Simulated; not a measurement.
# Al7Cu: properties of a relaxed candidate, part 3 of 4

Aim: for this structure of Al7Cu, see whether it has a gap, which orbitals make up the states near it and how charge is shared, tighten the relaxation, compute its phonons and see how the gap depends on the functional.

DFT PBE, scalar-relativistic, plane waves, PAW. The steps go on from the part before.

### 6 Force constants and dispersion

Contents of input.yaml:

```yaml
crystal:
  lattice:
    - [0.0, 3.9820246749, 3.9820246749]
    - [3.9820246749, 0.0, 3.9820246749]
    - [3.9820246749, 3.9820246749, 0.0]
  atoms:
    - { symbol: Al, position: [0.5, 0.0, 0.0] }
    - { symbol: Al, position: [0.0, 0.5, 0.5] }
    - { symbol: Al, position: [0.0, 0.5, 0.0] }
    - { symbol: Al, position: [0.5, 0.0, 0.5] }
    - { symbol: Al, position: [0.0, 0.0, 0.5] }
    - { symbol: Al, position: [0.5, 0.5, 0.0] }
    - { symbol: Al, position: [0.0, 0.0, 0.0] }
    - { symbol: Cu, position: [0.5, 0.5, 0.5] }
basis:
  ecutwfc: 420
kpoints:
  mp_grid: { grid: [8, 8, 8] }
hamiltonian:
  xc: pbe
scf:
  occupations: { method: fermi_dirac, width: 0.15 }
output:
  eigenvalues: true
phonons:
  method: dfpt
  eigenvectors: true
  qmesh: [2, 2, 2]
  temperatures: { t_max: 1000, t_step: 100 }
  qpath:
    path:
      - [[0.0, 0.0, 0.0], [0.5, 0.0, 0.5], [0.625, 0.25, 0.625]]
      - [[0.375, 0.375, 0.75], [0.0, 0.0, 0.0], [0.5, 0.5, 0.5], [0.5, 0.25, 0.75], [0.5, 0.0, 0.5]]
    npoints: 8
```

On the command line:

```sh
$ dft run input.yaml --threads 4 --pin off --max-ram 8192MiB --backend cpu --events-out ev --progress --plain --runs-dir out
```

The log of the run:

```text
Warning: RAYON_NUM_THREADS=4 ignored (pool sized by the plan → 4); use --threads N
band count auto-derived: 29 (N_el = 40.0; filled up to band 20; 28 by the electrons, moments and atoms)
Engine: dft, aarch64-unknown-linux-gnu
Pseudopotentials: kind: paw
Pseudopotential: Al, paw, valence charge 3, recommended cutoff 420 eV (normal), Al.paw
Pseudopotential: Cu, paw, valence charge 19, recommended cutoff 420 eV (normal), Cu.paw
Functional definition: PBE
  parameter kappa = 0.804
  parameter beta = 0.06672455060314922
  exchange = pbe_x(kappa = kappa, mu = beta*pi^2/3)
  correlation = pbe_c(beta = beta)
Crystal: 8 atoms, lattice volume = 126.282 Å³
Basis set: ecut = 420 eV, 2445 PW (Γ), exchange–correlation on 80×80×80 points (8 copies of the dense FFT grid, shifted against one another)
Bands: 29, of which v1, the nominal top of the filled ones, is band 20 counted from 1 (19 counted from 0)
Symmetry: 48 space group operations
k-points: 29 of 512
Non-local potential: Al, projectors of the file, l = 0: 2, l = 1: 2, l = 2: 1
Non-local potential: Cu, projectors of the file, l = 0: 3, l = 1: 2, l = 2: 3, l = 3: 1
PAW form: soft (Blöchl's): semilocal exchange-correlation on the pseudo side does not see the compensation charge
PAW one-centre angular grid: Al, 110 points (default); XC on 64 Gauss nodes
PAW one-centre angular grid: Cu, 590 points (default); XC on 64 Gauss nodes
Initial density: superposition of atomic densities (neutral atoms: chi_scale 0, normalization atom), corrected by the library's trained network
Initial wavefunctions: pseudopotential atomic-orbital guess
Functional: x = pbe(κ = 0.804, μ = 0.2195149727645171), c = pbe(β = 0.06672455060314922)
SCF iter   1: F=—  HF=-10387.931212 eV  |F-HF|=—  |Δ(HF+E_count)|=         —  Δρ=2.24e-3  dr2=8.94e-3  ethr=1.77e-3  ⟨swp⟩=8.4  Hψ=4531  notcnv=0  defer=2
preconditioner: auto → Kerker (q_TF=auto, 2.253 Å⁻¹)  [metal: Δε(μ)=0.100 eV  Ē_g=6.927 eV  σ=0.150 eV  W_gap=0.16  n_scr=26 (ndim 8)  ℏωp=18.7 eV  f_vac=0.000  D(μ)=3.08/eV (n_scr^D=14)]
SCF iter   2: F=—  HF=-10387.931724 eV  |F-HF|=—  |Δ(HF+E_count)|=   5.13e-4  Δρ=9.96e-4  dr2=2.38e-3  ethr=2.24e-5  ⟨swp⟩=1.3  Hψ=1142  notcnv=0  defer=1
SCF iter   3: F=—  HF=-10387.931365 eV  |F-HF|=—  |Δ(HF+E_count)|=   3.59e-4  Δρ=7.70e-4  dr2=1.16e-3  ethr=5.96e-6  ⟨swp⟩=2.6  Hψ=1390  notcnv=0  defer=1
SCF iter   4: F=—  HF=-10387.931178 eV  |F-HF|=—  |Δ(HF+E_count)|=   1.87e-4  Δρ=9.59e-5  dr2=1.46e-5  ethr=2.89e-6  ⟨swp⟩=2.3  Hψ=1122  notcnv=0  defer=1
SCF iter   5: F=—  HF=-10387.931186 eV  |F-HF|=—  |Δ(HF+E_count)|=   8.60e-6  Δρ=4.03e-5  dr2=1.85e-6  ethr=3.66e-8  ⟨swp⟩=2.0  Hψ=1274  notcnv=0  defer=1
SCF iter   6: F=—  HF=-10387.931180 eV  |F-HF|=—  |Δ(HF+E_count)|=   6.46e-6  Δρ=4.97e-6  dr2=3.16e-8  ethr=4.63e-9  ⟨swp⟩=2.5  Hψ=1309  notcnv=0  defer=1
SCF iter   7: F=—  HF=-10387.931180 eV  |F-HF|=—  |Δ(HF+E_count)|=  1.56e-10  Δρ=4.14e-6  dr2=1.49e-8  ethr=7.90e-11  ⟨swp⟩=2.0  Hψ=1426  notcnv=0  defer=1
SCF iter   8: F=—  HF=-10387.931180 eV  |F-HF|=—  |Δ(HF+E_count)|=   4.78e-9  Δρ=8.50e-7  dr2=7.54e-10  ethr=3.73e-11  ⟨swp⟩=2.7  Hψ=1479  notcnv=0  defer=1
SCF iter   9: F=—  HF=-10387.931180 eV  |F-HF|=—  |Δ(HF+E_count)|=  2.82e-10  Δρ=1.07e-7  dr2=1.14e-11  ethr=1.88e-12  ⟨swp⟩=2.3  Hψ=1345  notcnv=0  defer=1
SCF iter  10: F=-10387.931180 eV  HF=-10387.931180 eV  |F-HF|=0.00e0  |Δ(HF+E_count)|=  5.46e-12  Δρ=6.28e-9  dr2=4.73e-14  ethr=1.00e-12  ⟨swp⟩=4.7  Hψ=2803  notcnv=0
SCF 1 converged in 10 iterations: F = -10387.931180 eV  dr2 = 4.73e-14
Initial density: read from a saved state, or passed on in memory by an earlier SCF of this step, an earlier step, the calling program or the single point that the run made first
iter 1 solved again at ethr=7.40e-7 eV; its pass at ethr=3.10e-3 eV (dr2=2.96e-4 eV) is discarded
SCF iter   1: F=—  HF=-10387.931189 eV  |F-HF|=—  |Δ(HF+E_count)|=         —  Δρ=4.00e-7  dr2=2.01e-10  ethr=7.40e-7  ⟨swp⟩=2.4  Hψ=5957  notcnv=0
eigensolver tolerance schedule: the retry pair's looser diagonalisation over-reported the residual by 1476529.21 of it (diagonalisation noise at an unbounded share of the residual, at the tolerance the schedule requests for it); recorded, not acted on — ethr = c·dr2/N_el stays at c = 1.0e-1
preconditioner: auto → Kerker (q_TF=auto, 2.253 Å⁻¹)  [metal: Δε(μ)=0.082 eV  Ē_g=6.904 eV  σ=0.150 eV  W_gap=0.13  n_scr=26 (ndim 8)  ℏωp=18.7 eV  f_vac=0.000  D(μ)=3.08/eV (n_scr^D=14)]
SCF iter   2: F=—  HF=-10387.931180 eV  |F-HF|=—  |Δ(HF+E_count)|=   8.70e-6  Δρ=1.74e-7  dr2=4.18e-11  ethr=1.00e-12  ⟨swp⟩=3.3  Hψ=2159  notcnv=0
SCF iter   3: F=—  HF=-10387.931180 eV  |F-HF|=—  |Δ(HF+E_count)|=  7.28e-12  Δρ=1.11e-7  dr2=1.53e-11  ethr=1.00e-12  ⟨swp⟩=1.0  Hψ=841  notcnv=0
iter 4 did not close the SCF: its close was put off for the readings that it lacked (scf_convergence_deferred on its scf_iter line)
SCF iter   4: F=-10387.931180 eV  HF=-10387.931180 eV  |F-HF|=3.64e-12  |Δ(HF+E_count)|=    0.00e0  Δρ=8.51e-8  dr2=9.08e-12  ethr=1.00e-12  ⟨swp⟩=1.0  Hψ=841  notcnv=0
iter 5 did not close the SCF: its close was put off for the readings that it lacked (scf_convergence_deferred on its scf_iter line)
SCF iter   5: F=-10387.931180 eV  HF=-10387.931180 eV  |F-HF|=3.64e-12  |Δ(HF+E_count)|=  3.64e-12  Δρ=5.04e-8  dr2=3.11e-12  ethr=1.00e-12  ⟨swp⟩=1.0  Hψ=841  notcnv=0
iter 6 did not close the SCF: its close was put off for the readings that it lacked (scf_convergence_deferred on its scf_iter line)
SCF iter   6: F=-10387.931180 eV  HF=-10387.931180 eV  |F-HF|=1.82e-12  |Δ(HF+E_count)|=  3.64e-12  Δρ=4.03e-8  dr2=2.02e-12  ethr=1.00e-12  ⟨swp⟩=1.0  Hψ=841  notcnv=0
iter 7 did not close the SCF: its close was put off for the readings that it lacked (scf_convergence_deferred on its scf_iter line)
SCF iter   7: F=-10387.931180 eV  HF=-10387.931180 eV  |F-HF|=0.00e0  |Δ(HF+E_count)|=    0.00e0  Δρ=2.07e-8  dr2=5.24e-13  ethr=1.00e-12  ⟨swp⟩=1.0  Hψ=841  notcnv=0
SCF iter   8: F=-10387.931180 eV  HF=-10387.931180 eV  |F-HF|=0.00e0  |Δ(HF+E_count)|=    0.00e0  Δρ=1.55e-8  dr2=3.01e-13  ethr=1.00e-12  ⟨swp⟩=1.2  Hψ=1872  notcnv=0
SCF 2 converged in 8 iterations: F = -10387.931180 eV  dr2 = 3.01e-13
phonons: the bands overlap, so this run is a metal and interpolates without the dipole-dipole term. If the crystal is really an insulator or semiconductor, its LO-TO splitting is missing
NSCF: frozen V_eff on 29 k-points
NSCF: frozen V_eff on 150 k-points
DFPT response loops at q = (0, 0, 0) (fractional): preconditioner auto → Kerker (q_TF=auto, 2.253 Å⁻¹) (partly filled bands, converged f_vac=0.000); β = 1.00, the filter's whole step (`scf.mixing.beta` (0.50) is not read by the response loops under this deck's `scf.mixing.preconditioner`; to damp them name `kerker` or `kerker_dos`, under which they read `scf.mixing.beta`, and type it under 1.00, their step now; both keys bind the ground state too); Broyden in place of MSR1
NSCF: frozen V_eff on 520 k-points
DFPT response loops at q = (0, 0, -0.5) (fractional): mixed as the last ones told, above
NSCF: frozen V_eff on 520 k-points
DFPT response loops at q = (0, -0.5, -0.5) (fractional): mixed as the last ones told, above
SCF converged after 10 iterations
Free energy (F): -10387.931180 eV
Harris-Foulkes:  -10387.931180 eV  (|F-HF|=0.00e0)
Internal energy: -10387.701106 eV  (E = F + TS)
E sigma→0 (E₀):  -10387.816143 eV
Entropy (-TS):   -0.230074 eV (-28.759 meV/atom)
Fermi energy:    8.881534 eV
--- Per-component energies (eV) ---
  E_band       = -426.940376
  E_kinetic    = 460.180067
  E_local      = -6553.543809  (includes V_loc(G=0)·N_el)
  E_nonlocal   = 460.879263
  E_hartree    = 3000.398316
  E_xc         = -367.993156
  E_vxc        = -318.666426  (∫ρ·V_xc dr)
  E_paw        = -4933.840792  (= ΣΔE_a)
  E_vpaw       = -476.586350  (= ΣTr[D̂ρ^β])
  E_aug_tail   = 0.000257  (compensation charges beyond the density's cutoff)
  E_ewald      = -2453.781251
  E_smearing   = -0.230074  (= −TS)
  E_closure    = 0.000000  (closes the sum)
  Σ components = -10387.931180   (vs F -10387.931180, Δ=0.00e0)
--- Band table (eV; the first three rows and the last of 29) ---
  k-point 0: bands = ["-104.2996", "-61.6644", "-61.6644", "-61.6644", "-2.2221", "4.0434", "4.0434", "4.0434", "4.1620", "4.5455", "4.5455", "4.5455", "5.1600", "5.1600", "5.3249", "6.3299", "6.3299", "6.3299", "6.3673", "6.3673", "6.3673", "8.1039", "8.3593", "8.3593", "14.8851", "14.8851", "14.8851", "14.9636", "14.9636"]
  k-point 1: bands = ["-104.2996", "-61.6645", "-61.6645", "-61.6645", "-2.1131", "2.9021", "3.8694", "3.8694", "4.0868", "4.7062", "4.7062", "5.0151", "5.1625", "5.1625", "5.6549", "6.0749", "6.0749", "6.1082", "6.5036", "6.5036", "6.9473", "8.7739", "8.8775", "8.8775", "13.3892", "13.3892", "13.5085", "14.9764", "15.3551"]
  k-point 2: bands = ["-104.2996", "-61.6644", "-61.6644", "-61.6644", "-1.7874", "1.6200", "3.6699", "3.6699", "3.8238", "4.6654", "4.6654", "4.9844", "5.2046", "5.2046", "5.6529", "5.9034", "5.9034", "6.5438", "6.8860", "6.8860", "8.5515", "10.0164", "10.0164", "10.1265", "11.7729", "11.7729", "11.8084", "15.2505", "15.6691"]
  k-point 28: bands = ["-104.2996", "-61.6644", "-61.6644", "-61.6644", "0.4531", "0.5379", "0.5379", "1.1561", "4.5679", "4.5679", "4.8338", "5.1957", "5.2293", "5.8084", "6.0338", "6.0338", "6.0944", "8.5630", "9.2795", "9.2795", "9.5201", "10.4265", "10.4265", "10.7725", "11.1953", "12.9146", "13.4619", "13.5188", "13.5188"]
--- Phonons (Γ-DFPT): 4 representative perturbations + reference (Σ response iterations 13) ---
  ASR residual: 3.705e-4 → 0.000e0 eV/Å²; symmetrization residual: 1.557e-6 eV/Å²
  ASR residual per site (eV/Å²): 1.31e-5 1.31e-5 1.31e-5 1.31e-5 1.31e-5 1.31e-5 9.95e-6 3.71e-4
  Γ frequencies (cm⁻¹): 0.00 0.00 0.00 80.21 80.21 80.21 104.80 104.80 104.80 162.78 162.78 182.18 182.18 182.18 208.51 208.51 208.51 291.72 291.72 291.72 343.82 343.82 343.82 346.49
--- Phonons (arbitrary-q DFPT): 3 irreducible q on the 2×2×2 mesh ---
  q = [0.0000, 0.0000, 0.0000] (star 1, of the zone-centre solve; hermiticity 5.60e-7, symmetrization 1.15e-11): -0.00 -0.00 0.00 80.21 80.21 80.21 104.80 104.80 104.80 162.78 162.78 182.18 182.18 182.18 208.51 208.51 208.51 291.72 291.72 291.72 343.82 343.82 343.82 346.49
  q = [0.0000, 0.0000, -0.5000] (star 4, 6 solved perturbations in 1120 linear systems a pass and spin channel, the states on 260 of 512 k-point pairs; hermiticity 8.81e-7, symmetrization 3.55e-12): 76.94 76.94 90.11 99.06 99.06 132.53 136.66 136.66 174.11 174.11 191.75 216.63 219.03 219.03 239.77 244.32 244.32 244.49 252.23 252.23 315.81 322.85 322.85 326.12
  q = [0.0000, -0.5000, -0.5000] (star 3, 9 solved perturbations in 1003 linear systems a pass and spin channel, the states on 260 of 512 k-point pairs; hermiticity 3.72e-7, symmetrization 1.09e-12): 68.52 68.52 84.33 108.69 122.02 122.02 160.81 160.81 175.53 193.12 193.12 215.72 215.72 221.02 234.10 236.50 237.51 252.73 285.02 285.02 296.90 297.33 297.33 307.46
  sum rule: each row above includes the acoustic sum rule's correction from the zone centre's row sums; it moved no ω² by more than (1.26 cm⁻¹)²
  mesh force constants: q→R imaginary residual 8.36e-18; ASR residual 3.705e-4 → 0.000e0 eV/Å²; symmetrization residual 5.329e-15 eV/Å²
  interpolated dispersion: 50 rows × 24 modes
  density of states and harmonic sums: on the 14×14×14 q-mesh, interpolated from the force constants of a 2×2×2 supercell (no non-analytic term)
  largest difference from the sums on the solved wave vectors: F 7.76e-2 eV, S 1.10e-4 and C_V 3.22e-5 eV/K
  zero-point energy: 0.296295 eV/cell   skipped modes (ω ≤ 0): 3   left out of the sums: 4.56e-5 of the cell's modes: C_V's classical limit lies that fraction below 3 k_B per atom; for a crystal, a wire or a layer, F and S can be off by more, and a phonons.interpolated_qmesh denser along its periods is the remedy for the sampling
```

It took 5 min on 4 threads of Arm Neoverse V1, shared host; peak memory 2.2 GiB.

Frequencies at the path's corners, from the force constants of the 2×2×2 mesh (cm⁻¹):

```
point                                                                                   frequencies
    X  68 68 84 109 122 122 161 161 176 193 193 216 216 221 234 236 238 253 285 285 297 297 297 308
    U  73 78 83 112 127 148 157 166 170 178 186 197 212 220 230 246 247 271 273 273 297 304 306 308
    K  73 78 83 112 127 148 157 166 170 178 186 197 212 220 230 246 247 271 273 273 297 304 306 308
    L    77 77 90 99 99 132 137 137 174 174 192 217 219 219 240 244 244 244 252 252 316 323 323 326
    W  78 80 80 115 144 150 150 168 172 182 186 186 212 212 224 250 261 275 275 279 284 304 304 304
```

Phonon density of states in bins of 10 cm⁻¹:

bin centre (cm⁻¹), share of modes (%) and a bar:
```
        5        0.0 
       15        0.0 
       25        0.1 
       35        0.2 #
       45        0.3 ##
       55        0.7 ###
       65        2.0 ##########
       75        5.8 #############################
       85        4.1 ####################
       95        1.5 #######
      105        2.9 ##############
      115        2.8 ##############
      125        3.4 #################
      135        4.1 ####################
      145        2.8 ##############
      155        2.1 ##########
      165        2.1 ###########
      175        6.0 ##############################
      185        5.2 ##########################
      195        5.1 #########################
      205        5.2 ##########################
      215        4.2 #####################
      225        2.7 ##############
      235        3.1 ###############
      245        3.3 ################
      255        2.8 ##############
      265        4.5 ######################
      275        3.6 ##################
      285        2.9 ##############
      295        1.6 ########
      305        3.4 #################
      315        5.0 #########################
      325        4.1 ####################
      335        2.2 ###########
      345        0.4 ##
```

phthermo.tsv, divided by the number of atoms:

| T (K) | F_vib (meV) | S (k_B) | C_V (k_B) |
| --- | --- | --- | --- |
| 0 | 37.0 | 0.00 | 0.00 |
| 100 | 33.9 | 1.04 | 1.62 |
| 200 | 18.4 | 2.50 | 2.49 |
| 300 | -7.9 | 3.56 | 2.75 |
| 400 | -42.3 | 4.37 | 2.86 |
| 500 | -82.8 | 5.02 | 2.91 |
| 600 | -128.4 | 5.55 | 2.93 |
| 700 | -178.2 | 6.00 | 2.95 |
| 800 | -231.7 | 6.40 | 2.96 |
| 900 | -288.4 | 6.75 | 2.97 |
| 1000 | -347.9 | 7.06 | 2.98 |

[end of part 3 of 4]
